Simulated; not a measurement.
# InGaSe: the cost of one run

Method: DFT PBE, scalar-relativistic, plane waves, PAW.

## (1) Starting point

It takes space group P-6m2 (No. 187, hexagonal). The conventional cell has a = 4.214 Å, b = 4.214 Å, c = 4.419 Å, α = 90.00°, β = 90.00°, γ = 120.00°. In (site symmetry -6m2) has 6 Se at 3.29 Å and 6 Ga at 3.29 Å as nearest neighbours. Around Ga (site symmetry -6m2) lie 3 Se at 2.43 Å. Se (site symmetry -6m2) is surrounded by 3 Ga at 2.43 Å and 6 In at 3.29 Å.

Structure file:

```xyz
3
Lattice="4.2136 0.0000 0.0000 -2.1068 3.6491 0.0000 0.0000 0.0000 4.4193" Properties=species:S:1:pos:R:3 pbc="T T T"
In    2.1068    1.2164    0.0000
Ga    0.0000    0.0000    2.2096
Se    0.0000    2.4327    2.2096
```

A structure generator made this guess: species swapped into a database cell of EuPPt (P-6m2, No. 187), with In on the Eu sites, Se on the P sites and Ga on the Pt sites. The dimensions are guesses.

## (2) The guess as it stands, on a coarse mesh

Contents of input.yaml:

```yaml
crystal:
  lattice:
    - [4.21364335, 0.0, 0.0]
    - [-2.10682167, 3.64912218, 0.0]
    - [0.0, 0.0, 4.41927708]
  atoms:
    - { symbol: In, position: [0.66666667, 0.33333333, 0.0] }
    - { symbol: Ga, position: [0.0, 0.0, 0.5] }
    - { symbol: Se, position: [0.33333333, 0.66666667, 0.5] }
basis:
  ecutwfc: 420
kpoints:
  mp_grid: { grid: [6, 6, 4] }
hamiltonian:
  xc: pbe
scf:
  occupations: { method: gaussian, width: 0.1 }
  lower_state_search: "off"
output:
  forces: true
  stress: true
  eigenvalues: true
```

On the command line:

```bash
dft run input.yaml --threads 1 --pin off --max-ram 2560MiB --backend cpu --events-out ev --progress --plain --runs-dir out
```

What time and memory should one allow on 1 thread of Intel Xeon 6975P-C (Granite Rapids), shared host?

About 2.3 s, with a peak of 0.42 GiB.
